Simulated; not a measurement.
# H9N2OSi3 radical + NH3: a complex and its separated parts

The complex below is one end of an elementary step. How strongly is it bound against its free parts?

Program: an electronic-structure code, Gaussian basis. Level of theory: PBE0-D4/def2-TZVP structures, single points in def2-TZVPP, no counterpoise correction. These are calculated values, not measurements.

Levels: SPW92, PBE-D4, BLYP-D4, r2SCAN-D4, B97M-V, PBE0-D4, B3LYP-D4, r2SCAN0-D4, BHLYP-D4, CAM-B3LYP-D4, wB97X-V, wB97M-V, B2PLYP, PBE-QIDH, RPA on PBE, Hartree-Fock, MP2, CCSD, CCSD(T).

Correlated methods freeze the cores. Orbitals are unrestricted. B3LYP uses VWN-RPA correlation. B2PLYP carries no dispersion term here.

94 further runs of the same task are left out: 1 that didn't finish, 93 set aside as unsound or not needed. Runs told in other sessions of the task aren't counted.

**1. The system as given**

The complex: 19 atoms, charge 0, spin multiplicity 2.

Atoms are counted from 1 here; the program's logs count them from 0.

Bond lengths: Si1–N2 1.828 Å, Si1–N4 1.753 Å, Si1–O6 1.708 Å, Si1–N8 1.993 Å, N2–Si3 1.727 Å, N2–H9 1.013 Å, Si3–H10 1.492 Å, Si3–H11 1.489 Å, Si3–H12 1.494 Å, N4–Si5 1.723 Å, N4–H13 1.012 Å, Si5–H14 1.487 Å, Si5–H15 1.488 Å, Si5–H16 1.495 Å, O6–H17 0.967 Å, H7–N8 1.016 Å, N8–H18 1.018 Å, N8–H19 1.015 Å. Angles: N2–Si1–N4 96.4°, N2–Si1–O6 165.4°, N2–Si1–N8 89.3°, N4–Si1–O6 98.1°, N4–Si1–N8 99.6°, O6–Si1–N8 90.0°, Si1–N2–Si3 127.6°, Si1–N2–H9 109.7°, Si3–N2–H9 111.3°, N2–Si3–H10 115.2°, N2–Si3–H11 109.9°, N2–Si3–H12 109.4°, H10–Si3–H11 107.6°, H10–Si3–H12 106.3°, H11–Si3–H12 108.1°, Si1–N4–Si5 127.8°, Si1–N4–H13 117.0°, Si5–N4–H13 113.6° and more.

As a file:

```
atom    x (Å)    y (Å)    z (Å)
 Si1   0.8628  -0.2117   0.5502
  N2   1.3051  -0.4122  -1.2122
 Si3   0.8017   0.5672  -2.5422
  N4  -0.7168   0.4965   0.2764
 Si5  -1.6124   1.5200   1.3345
  O6   0.8604  -0.1496   2.2570
  H7   0.4119  -2.5301  -0.3171
  N8   0.3568  -2.1387   0.6186
  H9   2.2825  -0.6665  -1.2923
 H10   1.0675   2.0274  -2.3933
 H11   1.4752   0.1112  -3.7899
 H12  -0.6733   0.4267  -2.7325
 H13  -1.0600   0.4978  -0.6751
 H14  -0.9403   2.8049   1.6652
 H15  -2.9201   1.8144   0.6890
 H16  -1.8852   0.8296   2.6320
 H17   0.0116  -0.1234   2.7197
 H18  -0.5970  -2.2176   0.9640
 H19   0.9698  -2.6460   1.2482
```

Its parts: H9N2OSi3 radical holds atoms 1, 2, 3, 4, 5, 6, 9, 10, 11, 12, 13, 14, 15, 16, 17; NH3 holds atoms 7, 8, 18, 19. Each part counts its atoms afresh in its own runs.

**2. Relaxing H9N2OSi3 radical alone**

Contents of relax-a/in.yaml:

```yaml
crystal:
  periodic: [false, false, false]
  atoms:
    - {symbol: Si, position_ang: [0.862752, -0.211687, 0.550234]}
    - {symbol: N, position_ang: [1.305117, -0.412176, -1.212222]}
    - {symbol: Si, position_ang: [0.801656, 0.567208, -2.542198]}
    - {symbol: N, position_ang: [-0.716802, 0.496510, 0.276424]}
    - {symbol: Si, position_ang: [-1.612389, 1.520036, 1.334510]}
    - {symbol: O, position_ang: [0.860351, -0.149597, 2.256957]}
    - {symbol: H, position_ang: [2.282534, -0.666521, -1.292298]}
    - {symbol: H, position_ang: [1.067533, 2.027395, -2.393250]}
    - {symbol: H, position_ang: [1.475175, 0.111170, -3.789923]}
    - {symbol: H, position_ang: [-0.673304, 0.426723, -2.732532]}
    - {symbol: H, position_ang: [-1.060021, 0.497844, -0.675088]}
    - {symbol: H, position_ang: [-0.940330, 2.804862, 1.665157]}
    - {symbol: H, position_ang: [-2.920092, 1.814447, 0.689044]}
    - {symbol: H, position_ang: [-1.885173, 0.829586, 2.631971]}
    - {symbol: H, position_ang: [0.011620, -0.123420, 2.719687]}
basis:
  gaussian: {orbitals: def2-TZVP}
magnetization: {spin_polarized: true, initial_magnetization: 1}
hamiltonian: {xc: pbe0, dispersion: d4}
relax: {f_tol: 0.005, max_steps: 200}
```

On the command line:

```sh
$ dft run in.yaml --threads 4 --pin off --events-out ev --progress --plain --max-ram 66560MiB --backend cuda --devices 0, --max-vram 37GiB
```

The runs that follow: Relaxing NH3 alone; SPW92/def2-TZVPP; PBE-D4/def2-TZVPP; BLYP-D4/def2-TZVPP; r2SCAN-D4/def2-TZVPP; B97M-V/def2-TZVPP; PBE0-D4/def2-TZVPP; B3LYP-D4/def2-TZVPP; r2SCAN0-D4/def2-TZVPP; BHLYP-D4/def2-TZVPP; CAM-B3LYP-D4/def2-TZVPP; wB97X-V/def2-TZVPP; wB97M-V/def2-TZVPP; B2PLYP/def2-TZVPP; PBE-QIDH/def2-TZVPP; RPA on PBE/def2-TZVPP; CCSD(T)/def2-TZVPP; Vibrations of H9N2OSi3 radical; Vibrations of NH3.

What does the calculation give? Wanted: complex less parts, CCSD(T)/def2-TZVPP; with zero-point energy; largest T1 diagnostic.

As calculated:

| quantity | value |
| --- | --- |
| complex less parts, CCSD(T)/def2-TZVPP | +0.479 eV |
| with zero-point energy | +0.600 eV |
| largest T1 diagnostic | 0.014 |

What this shows: At CCSD(T) the complex lies 0.479 eV above its parts. Among the functionals BLYP-D4 lands nearest to CCSD(T) (-0.011 eV) and SPW92 farthest (-0.562 eV). By rung, the mean size of the error is: LDA 0.562, GGA 0.101, meta-GGA 0.082, hybrid 0.080, range-separated hybrid 0.044, double hybrid 0.065 eV. The double hybrids carry no dispersion term here, unlike the levels marked D4 or V. PBE-D4 gives a relative energy 0.192 eV too low, outside chemical accuracy (1 kcal/mol, 0.043 eV). No counterpoise was applied, and triple zeta lacks some correlation, so the CCSD(T) reference has a basis error of its own, and close matches with it are partly luck.

Timing: 158 of the runs behind this (inputs of 4 to 19 atoms) took 0.15 s to 6 min of wall time each (median 6 s), on 4 threads of AMD EPYC 7R13, plus one NVIDIA H100 GPU for 83 of the runs. Of these: BLYP-D4/def2-TZVPP (7 runs, 4 to 19 atoms), 0.2 to 8.5 s each on 4 threads, plus one NVIDIA H100 GPU for 4 of the runs; PBE-D4/def2-TZVPP (7 runs, 4 to 19 atoms), 0.2 to 6.5 s each on 4 threads, plus one NVIDIA H100 GPU for 4 of the runs; B3LYP-D4/def2-TZVPP (7 runs, 4 to 19 atoms), 0.2 to 20 s each on 4 threads, plus one NVIDIA H100 GPU for 4 of the runs; PBE0-D4/def2-TZVPP (7 runs, 4 to 19 atoms), 0.15 to 14 s each on 4 threads, plus one NVIDIA H100 GPU for 4 of the runs; PBE0-D4/def2-TZVP relaxation (4 runs, 4 to 15 atoms), 0.75 to 54 s each on 4 threads, plus one NVIDIA H100 GPU for 2 of the runs; PBE0-D4/def2-TZVP vibrational analysis (6 runs, 4 to 19 atoms), 2.4 s to 5.3 min each on 4 threads, plus one NVIDIA H100 GPU for 4 of the runs. Each time covers all that its run computed. The hosts and some GPUs were shared, so the times are rough. The program was a development build.
